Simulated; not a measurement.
**NaBTe6: a trial structure relaxed**

Where does NaBTe6 go from the start given, ZrTiF6 type (Fm-3m, No. 225)?

Method: DFT PBE, scalar-relativistic, plane waves, PAW.

## (1) Starting point

It takes space group Fm-3m (No. 225, cubic). Conventional cell: a = 10.657 Å, b = 10.657 Å, c = 10.657 Å, α = 90.00°, β = 90.00°, γ = 90.00°. Around Na (site symmetry m-3m) lie 6 Te at 2.59 Å. B (site symmetry m-3m) has 6 Te at 2.74 Å as nearest neighbours. Around Te (site symmetry 4mm) lie 1 Na at 2.59 Å and 1 B at 2.74 Å.

Structure file:

```
CELL_PARAMETERS angstrom
0.00000 5.32827 5.32827
5.32827 0.00000 5.32827
5.32827 5.32827 0.00000
ATOMIC_POSITIONS crystal
Na 0.00000 0.00000 0.00000
B 0.50000 0.50000 0.50000
Te 0.24318 0.24318 0.75682
Te 0.75682 0.75682 0.24318
Te 0.75682 0.24318 0.24318
Te 0.24318 0.75682 0.75682
Te 0.24318 0.75682 0.24318
Te 0.75682 0.24318 0.75682
```

## (2) Probe: one point at the start

The input, input.yaml:

```yaml
crystal:
  lattice:
    - [0.0, 5.3282740752, 5.3282740752]
    - [5.3282740752, 0.0, 5.3282740752]
    - [5.3282740752, 5.3282740752, 0.0]
  atoms:
    - { symbol: Na, position: [0.0, 0.0, 0.0] }
    - { symbol: B, position: [0.5, 0.5, 0.5] }
    - { symbol: Te, position: [0.24318, 0.24318, 0.75682] }
    - { symbol: Te, position: [0.75682, 0.75682, 0.24318] }
    - { symbol: Te, position: [0.75682, 0.24318, 0.24318] }
    - { symbol: Te, position: [0.24318, 0.75682, 0.75682] }
    - { symbol: Te, position: [0.24318, 0.75682, 0.24318] }
    - { symbol: Te, position: [0.75682, 0.24318, 0.75682] }
basis:
  ecutwfc: 420
kpoints:
  mp_grid: { grid: [4, 4, 4] }
hamiltonian:
  xc: pbe
scf:
  occupations: { method: gaussian, width: 0.1 }
  lower_state_search: "off"
output:
  forces: true
  stress: true
  eigenvalues: true
```

Started as:

```bash
dft run input.yaml --threads 1 --pin off --max-ram 2560MiB --backend cpu --events-out ev --progress --plain --runs-dir out
```

Output, shortened:

```text
Warning: RAYON_NUM_THREADS=1 ignored (pool sized by the plan → 1); use --threads N
[...]
Pseudopotentials: kind: paw
Pseudopotential: Na, paw, valence charge 9, recommended cutoff 420 eV (normal), Na.paw
Pseudopotential: B, paw, valence charge 3, recommended cutoff 420 eV (normal), B.paw
Pseudopotential: Te, paw, valence charge 16, recommended cutoff 420 eV (normal), Te.paw
Functional definition: PBE
[...]
Crystal: 8 atoms, lattice volume = 302.545 Å³
Basis set: ecut = 420 eV, 5961 PW (Γ), exchange–correlation on 108×108×108 points (8 copies of the dense FFT grid, shifted against one another)
Bands: 65, of which v1, the nominal top of the filled ones, is band 54 counted from 1 (53 counted from 0)
[...]
Entropy (-TS):   -0.036848 eV (-4.606 meV/atom)
Fermi energy:    4.704227 eV
[...]
--- Forces (eV/Å), atoms counted from 1 ---
  atom   1  Na     0.00000000    -0.00000000    -0.00000000
  atom   2  B      0.00000000    -0.00000000    -0.00000000
  atom   3  Te    -0.00000000     0.00000000     2.17745664
  atom   4  Te    -0.00000000    -0.00000000    -2.17745664
  atom   5  Te     2.17745664    -0.00000000    -0.00000000
  atom   6  Te    -2.17745664    -0.00000000    -0.00000000
  atom   7  Te     0.00000000     2.17745664     0.00000000
  atom   8  Te    -0.00000000    -2.17745664     0.00000000
[...]
--- Stress (GPa, compression-positive) ---
       -0.759719       0.000000       0.000000
        0.000000      -0.759719       0.000000
        0.000000      -0.000000      -0.759719
  P = ⅓ Tr σ = -0.7597 GPa (-7.597 kbar)
--- Band table (eV; the first three rows and the last of 8) ---
[...]
```

Wall time 8.5 s (1 thread of Arm Neoverse V2, shared host); peak memory 0.57 GiB.

The probe gives pressure -0.8 GPa, largest force 2.18 eV/Å, gap on this mesh none (metal). Stress or forces are large, so a loose relaxation on a coarse mesh comes first.

(Part 1 of 4 ends here.)
